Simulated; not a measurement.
# Xe⁵³⁺ in 2s1: an all-electron calculation

Wanted: eigenvalues, radial structure and energy terms of the xenon ion Xe53+.

The numbers are computed with a radial shooting solver on a logarithmic mesh, Libxc functionals (scalar-relativistic Kohn-Sham, r2SCAN, spin-polarised, spherical densities, finite nucleus; open shells are filled with parallel spins first), except any that are marked as measured or tabulated.

## (1) Starting point

```
element            : xenon (Z = 54)
charge             : +53
electrons          : 1
configuration      : 2s1
nuclear rms radius : 4.7859 fm
```

Outer shells as boxes (Hund's rule):

Xe⁵³⁺
```
2s [↑ ]
```

In the logs a row gives level, spin channel, occupation and eigenvalue; Etot, Ekin, Encl (electron-nucleus), Eh (Hartree) and Exc are energies, all in hartree; err is the last residual, it the number of iterations.

## (2) The calculation

Settings of this run:

```text
Z 54
configuration 2s1
relativity scalar-relativistic
functional r2scan,r2scan
spin polarised
nucleus finite rms 4.7859 fm
c 137.035999084
```

Run with:

```console
python run_ks.py task.json out
```

The same process makes all the runs of this session.

The program printed:

```text
2s      1   1.0000        -381.19555335
Etot -383.9389727997748
Ekin 409.44424328789484
Encl -793.1230025582784
Eh 4.297757781951066
Exc -4.557971311342333
err 5.678202633791846e-07
it 9
```

It took 0.02 s on 1 thread of Intel Xeon Platinum 8559C, shared host; peak memory 0.24 GiB.

Residual by iteration: 5.3e+00, 3.7e+00, 3.3e-02, 2.1e-04, 4.9e-05, 8.5e-06, 7.1e-06, 5.7e-07, 5.7e-07.

## (3) Orbitals and density

Sizes of the orbitals, from the radial functions (bohr):

```tsv
level	occupation	energy (eV)	<r>	outermost maximum (interpolated)	90 % within	nodes
2s up	1	-10372.9	0.1051	0.0912	0.161	1
```

The radial density on a logarithmic grid:

```tsv
r (bohr)	4πr²ρ (e/bohr)
0.000927	0.1139
0.00123	0.1842
0.00164	0.2982
0.00217	0.4690
0.00289	0.7309
0.00382	1.093
0.00510	1.587
0.00674	2.156
0.00892	2.708
0.0119	3.030
0.0157	2.798
0.0210	1.804
0.0278	0.4764
0.0371	0.1122
0.0490	2.406
0.0649	7.120
0.0865	10.62
0.115	8.932
0.153	4.006
0.202	0.8820
0.270	0.07116
0.357	0.001834
```

Electron localisation function: r (bohr), ELF and a bar.

```
 0.000927  1.00 ##############################
  0.00123  1.00 ##############################
  0.00164  1.00 ##############################
  0.00217  1.00 ##############################
  0.00289  1.00 ##############################
  0.00382  1.00 ##############################
  0.00510  1.00 ##############################
  0.00674  1.00 ##############################
  0.00892  1.00 ##############################
   0.0119  1.00 ##############################
   0.0157  1.00 ##############################
   0.0210  1.00 ##############################
   0.0278  1.00 ##############################
   0.0371  1.00 ##############################
   0.0490  1.00 ##############################
   0.0649  1.00 ##############################
   0.0865  1.00 ##############################
    0.115  1.00 ##############################
    0.153  1.00 ##############################
    0.202  1.00 ##############################
    0.270  1.00 ##############################
    0.357  1.00 ##############################
```

Radial Coulomb (F) and exchange (G) integrals, eV:

```tsv
integral	shells	value
F0	2s, 2s	233.90
```

X-ray form factor f at sin θ/λ (1/Å): 0.05: 1.00, 0.15: 1.00, 0.25: 0.99, 0.4: 0.98, 0.6: 0.97, 1: 0.91, 1.5: 0.81.

## (4) Results

| quantity | value |
| --- | --- |
| total energy | -383.93897 hartree |
| exchange-correlation share of it | 1.19 % |
| −T/E | 1.0664 |
| highest occupied level | 2s up, -10372.9 eV |
| most extended occupied level | 2s up, <r> = 0.105 bohr |
| radius at density 0.001 e/bohr³ | 0.359 bohr |
| maxima of the radial density | 2 |

1 principal shells are occupied and 2 maxima appear in the radial density. −T/E is 1.066: with relativity the kinetic term as defined here no longer equals −E. This is not the tabulated ground configuration, so its levels and sizes aren't those of the ground state, and no measured value stands beside it.
